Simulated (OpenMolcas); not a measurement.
# V²⁺ in LiF: CASSCF and CASPT2 levels and susceptibility, part 2 of 2

Aim: the ligand-field states of V²⁺ in this surrounding, its lowest levels with spin-orbit coupling and its magnetic susceptibility.

OpenMolcas 26.06; ANO-RCC-VDZP, DKH2, active space 3 electrons in 5 orbitals (3d), orbitals: per spin and parity. Surroundings: its 6 nearest fluoride ions at 2.024 Å, on the cation site of LiF (a = 4.028 Å). The rest of the host is ab initio model potentials to 7.6 Å and point charges beyond; the distance is set by hand, nothing relaxes, and no local charge compensation is placed. Ligand basis ANO-RCC-VDZP. The steps go on from the part before.

### 6 CASPT2: IPEA 0.25, imaginary shift 0.1 (closed shells correlated: 3s 3p of the metal, with ligand shells; the Frozen line counts the rest)

File a.inp:

```
>>> COPY JOB001 $Project.JobIph
&CASPT2
Multistate=10 1 2 3 4 5 6 7 8 9 10
NoMult
Frozen=5 6
IPEA=0.25
Imaginary=0.1
MaxIter=60
WThr=0.0 0.3 0.05
PrWF=0.5
NoMix
>>> COPY JOB002 $Project.JobIph
&CASPT2
Multistate=40 1 2 3 4 5 6 7 8 9 10 11 12 13 14 15 16 17 18 19 20 21 22
23 24 25 26 27 28 29 30 31 32 33 34 35 36 37 38 39 40
NoMult
Frozen=5 6
IPEA=0.25
Imaginary=0.1
MaxIter=60
WThr=0.0 0.3 0.05
PrWF=0.5
NoMix
```

Log:

```text
Orbital specifications:
      -----------------------

      Symmetry species                           1   2
                                                ag  au
      Frozen orbitals                            5   6
      Inactive orbitals                         13  15
      Active orbitals                            5   0
      Secondary orbitals                        34  40
      Deleted orbitals                           0   0
      Number of basis functions                 57  61
Type of calculation                        SS-CASPT2
      Fock operator                              state-specific
      IPEA shift                                 0.25
      Real shift                                 0.00
      Imaginary shift                            0.10
      The input orbitals will be transformed to quasi-canonical
Reference energy:       -1548.4337918466
      E2 (Non-variational):      -1.4675813161
      Shift correction:          -0.0008081753
      E2 (Variational):          -1.4683894914
      Total energy:           -1549.9021813379
      Residual norm:              0.0000002220
      Reference weight:           0.75785
      Contributions to the CASPT2 correlation energy
      Active & Virtual Only:         -0.0190854549
      One Inactive Excited:          -0.1353038358
      Two Inactive Excited:          -1.3131920254
Reference energy:       -1548.3650361368
      E2 (Non-variational):      -1.4597447732
      Shift correction:          -0.0007928184
      E2 (Variational):          -1.4605375916
      Total energy:           -1549.8255737284
      Residual norm:              0.0000006552
      Reference weight:           0.75959
      Contributions to the CASPT2 correlation energy
      Active & Virtual Only:         -0.0171417227
      One Inactive Excited:          -0.1364139435
      Two Inactive Excited:          -1.3061891070
::    CASPT2 Root  1     Total energy:  -1549.90218134
::    CASPT2 Root  2     Total energy:  -1549.82557373
::    CASPT2 Root  3     Total energy:  -1549.82542837
::    CASPT2 Root  4     Total energy:  -1549.82558792
::    CASPT2 Root  5     Total energy:  -1549.79364725
::    CASPT2 Root  6     Total energy:  -1549.79363354
::    CASPT2 Root  7     Total energy:  -1549.79365400
::    CASPT2 Root  8     Total energy:  -1549.73444639
::    CASPT2 Root  9     Total energy:  -1549.73443083
::    CASPT2 Root 10     Total energy:  -1549.73443529
Orbital specifications:
      -----------------------

      Symmetry species                           1   2
                                                ag  au
      Frozen orbitals                            5   6
      Inactive orbitals                         13  15
      Active orbitals                            5   0
      Secondary orbitals                        34  40
      Deleted orbitals                           0   0
      Number of basis functions                 57  61
Type of calculation                        SS-CASPT2
      Fock operator                              state-specific
      IPEA shift                                 0.25
      Real shift                                 0.00
      Imaginary shift                            0.10
      The input orbitals will be transformed to quasi-canonical
Reference energy:       -1548.3578419109
      E2 (Non-variational):      -1.4809477241
      Shift correction:          -0.0008350052
      E2 (Variational):          -1.4817827293
      Total energy:           -1549.8396246402
      Residual norm:              0.0000001032
      Reference weight:           0.75490
      Contributions to the CASPT2 correlation energy
      Active & Virtual Only:         -0.0241559606
      One Inactive Excited:          -0.1398486467
      Two Inactive Excited:          -1.3169431169
Reference energy:       -1548.3578419109
      E2 (Non-variational):      -1.4812601586
      Shift correction:          -0.0008352020
      E2 (Variational):          -1.4820953606
      Total energy:           -1549.8399372715
      Residual norm:              0.0000001060
      Reference weight:           0.75483
      Contributions to the CASPT2 correlation energy
      Active & Virtual Only:         -0.0241545748
      One Inactive Excited:          -0.1401621039
      Two Inactive Excited:          -1.3169434799
::    CASPT2 Root  1     Total energy:  -1549.83962464
::    CASPT2 Root  2     Total energy:  -1549.83993727
::    CASPT2 Root  3     Total energy:  -1549.83567342
::    CASPT2 Root  4     Total energy:  -1549.83597547
::    CASPT2 Root  5     Total energy:  -1549.83572182
::    CASPT2 Root  6     Total energy:  -1549.80970594
::    CASPT2 Root  7     Total energy:  -1549.80972881
::    CASPT2 Root  8     Total energy:  -1549.80969475
::    CASPT2 Root  9     Total energy:  -1549.77899087
::    CASPT2 Root 10     Total energy:  -1549.76233339
::    CASPT2 Root 11     Total energy:  -1549.76234138
::    CASPT2 Root 12     Total energy:  -1549.75978509
::    CASPT2 Root 13     Total energy:  -1549.75940756
::    CASPT2 Root 14     Total energy:  -1549.75931847
::    CASPT2 Root 15     Total energy:  -1549.75931729
::    CASPT2 Root 16     Total energy:  -1549.75749355
::    CASPT2 Root 17     Total energy:  -1549.75713313
::    CASPT2 Root 18     Total energy:  -1549.73497344
::    CASPT2 Root 19     Total energy:  -1549.73499736
::    CASPT2 Root 20     Total energy:  -1549.73498162
::    CASPT2 Root 21     Total energy:  -1549.71122731
::    CASPT2 Root 22     Total energy:  -1549.71119434
::    CASPT2 Root 23     Total energy:  -1549.71122388
::    CASPT2 Root 24     Total energy:  -1549.70687567
::    CASPT2 Root 25     Total energy:  -1549.67938591
::    CASPT2 Root 26     Total energy:  -1549.67954228
::    CASPT2 Root 27     Total energy:  -1549.67950894
::    CASPT2 Root 28     Total energy:  -1549.67528074
::    CASPT2 Root 29     Total energy:  -1549.67528023
::    CASPT2 Root 30     Total energy:  -1549.67278528
```

This run took 89 s in all on 1 thread of Arm Neoverse V1, shared host.

SS-CASPT2: lowest energy less the reference's lowest, -1.4684 hartree; reference weights 0.753 to 0.760.

States without spin-orbit coupling:

| state | degeneracy | E (cm-1) | free-ion L (%) |
| --- | --- | --- | --- |
| 4A2 | 1 | 0 | F (100) |
| 2E | 2 | 13695 | G (57) |
| 2T1 | 3 | 14571 | H (40) |
| 4T2 | 3 | 16823 | F (100) |
| 2T2 | 3 | 20295 | D (48) |
| 4T1 | 3 | 23821 | F (70) |
| 2A1 | 1 | 27037 | G (100) |
| 2T2 | 3 | 30879 | G (56) |
| 2T1 | 3 | 31348 | H (54) |
| 2E | 2 | 31795 | H (50) |
| 2T1 | 3 | 36696 | H (38) |
| 4T1 | 3 | 36816 | P (70) |
| 2T2 | 3 | 41912 | F (55) |
| 2A2 | 1 | 42865 | F (100) |
| 2T1 | 3 | 48878 | H (63) |
| 2T2 | 3 | 49982 | F (29) |
| 2E | 2 | 51771 | D (57) |
| 2T1 | 3 | 56220 | F (73) |
| 2E | 2 | 72344 | D (75) |
| 2T2 | 3 | 72600 | D (86) |

With spin-orbit coupling:

```json
{"E (cm-1)": "0", "Degeneracy": "4", "Label": "Γ8", "2S+1": "4", "g": ""}
{"E (cm-1)": "13680", "Degeneracy": "4", "Label": "Γ8", "2S+1": "2", "g": ""}
{"E (cm-1)": "14540", "Degeneracy": "4", "Label": "Γ8", "2S+1": "2", "g": ""}
{"E (cm-1)": "14610", "Degeneracy": "2", "Label": "Γ6", "2S+1": "2", "g": "0.63 0.63 0.63"}
{"E (cm-1)": "16750", "Degeneracy": "2", "Label": "Γ7", "2S+1": "4", "g": "2.96 2.96 2.96"}
{"E (cm-1)": "16800", "Degeneracy": "4", "Label": "Γ8", "2S+1": "4", "g": ""}
{"E (cm-1)": "16880", "Degeneracy": "2", "Label": "Γ6", "2S+1": "4", "g": "2.36 2.36 2.36"}
{"E (cm-1)": "16880", "Degeneracy": "4", "Label": "Γ8", "2S+1": "4", "g": ""}
{"E (cm-1)": "20270", "Degeneracy": "4", "Label": "Γ8", "2S+1": "2", "g": ""}
{"E (cm-1)": "20360", "Degeneracy": "2", "Label": "Γ7", "2S+1": "2", "g": "1.82 1.82 1.82"}
{"E (cm-1)": "23770", "Degeneracy": "4", "Label": "Γ8", "2S+1": "4", "g": ""}
{"E (cm-1)": "23770", "Degeneracy": "2", "Label": "Γ7", "2S+1": "4", "g": "1.55 1.55 1.55"}
{"E (cm-1)": "23870", "Degeneracy": "4", "Label": "Γ8", "2S+1": "4", "g": ""}
{"E (cm-1)": "23920", "Degeneracy": "2", "Label": "Γ6", "2S+1": "4", "g": "3.76 3.76 3.76"}
{"E (cm-1)": "27050", "Degeneracy": "2", "Label": "Γ6", "2S+1": "2", "g": "2.09 2.09 2.09"}
{"E (cm-1)": "30860", "Degeneracy": "2", "Label": "Γ7", "2S+1": "2", "g": "0.08 0.08 0.08"}
{"E (cm-1)": "30890", "Degeneracy": "4", "Label": "Γ8", "2S+1": "2", "g": ""}
{"E (cm-1)": "31250", "Degeneracy": "2", "Label": "Γ6", "2S+1": "2", "g": "0.51 0.51 0.51"}
{"E (cm-1)": "31400", "Degeneracy": "4", "Label": "Γ8", "2S+1": "2", "g": ""}
{"E (cm-1)": "31810", "Degeneracy": "4", "Label": "Γ8", "2S+1": "2", "g": ""}
{"E (cm-1)": "36560", "Degeneracy": "4", "Label": "Γ8", "2S+1": "2", "g": ""}
{"E (cm-1)": "36590", "Degeneracy": "2", "Label": "Γ6", "2S+1": "2", "g": "1.30 1.30 1.30"}
{"E (cm-1)": "36840", "Degeneracy": "2", "Label": "Γ7", "2S+1": "4", "g": "2.09 2.09 2.09"}
{"E (cm-1)": "36840", "Degeneracy": "4", "Label": "Γ8", "2S+1": "4", "g": ""}
```

Powder χT (cm³ K/mol): 1.83 at 2 K, 1.83 at 5 K, 1.83 at 10 K, 1.84 at 20 K, 1.84 at 50 K, 1.84 at 100 K, 1.85 at 150 K, 1.85 at 200 K, 1.86 at 250 K, 1.86 at 300 K.

A ligand-field fit to the states below 45000 cm-1 gives 10Dq = 16674 cm-1, B = 769 cm-1 and C = 2794 cm-1 (C/B = 3.63), with a deviation of 446 cm-1.

### 7 The methods side by side

A. CASSCF
B. SS-CASPT2, IPEA 0.25, imaginary shift 0.1 (closed shells correlated: 3s 3p of the metal, with ligand shells; the Frozen line counts the rest)

| method | ground state | first state of that spin (cm-1) | first gap with spin-orbit (cm-1) | χT at 300 K |
| --- | --- | --- | --- | --- |
| A | 4A2 | 4T2 15090 | 15021.5 | 1.86 |
| B | 4A2 | 4T2 16820 | 13680.9 | 1.86 |

### 8 Summary of results

What follows sums up all 2 parts.

| quantity | value |
| --- | --- |
| method | SS-CASPT2, IPEA 0.25, imaginary shift 0.1 (closed shells correlated: 3s 3p of the metal, with ligand shells; the Frozen line counts the rest) |
| spin-free ground state | 4A2, 1-fold in its orbital part |
| first state of the same spin within the active space | 4T2 at 16800 cm⁻¹ |
| lowest level | 4-fold Γ8 |
| next level | 13680.9 cm⁻¹ |
| χT at 300 K | 1.86 cm³ K/mol |
| effective moment at 300 K | 3.86 μB |

Cost by method:

| method | time of its own steps | time with the reference |
| --- | --- | --- |
| A. CASSCF | 18 s | 18 s |
| B. SS-CASPT2, IPEA 0.25, imaginary shift 0.1, +3s 3p | 89 s | 1.8 min |

Times are of one thread on a shared host.

The spin-free ground state (4A2) comes to 100 % from free-ion F terms and keeps the highest spin of the shell. χT at 300 K is 1.86, against 1.88 cm³ K/mol for the spin alone; near agreement at one temperature doesn't show that the orbital moment is quenched. A ligand-field fit to the states below 45000 cm-1 gives 10Dq = 16674 cm-1, B = 769 cm-1 and C = 2794 cm-1 (C/B = 3.63), with a deviation of 446 cm-1. CASPT2 does not keep the components of a term degenerate, and the means are used.
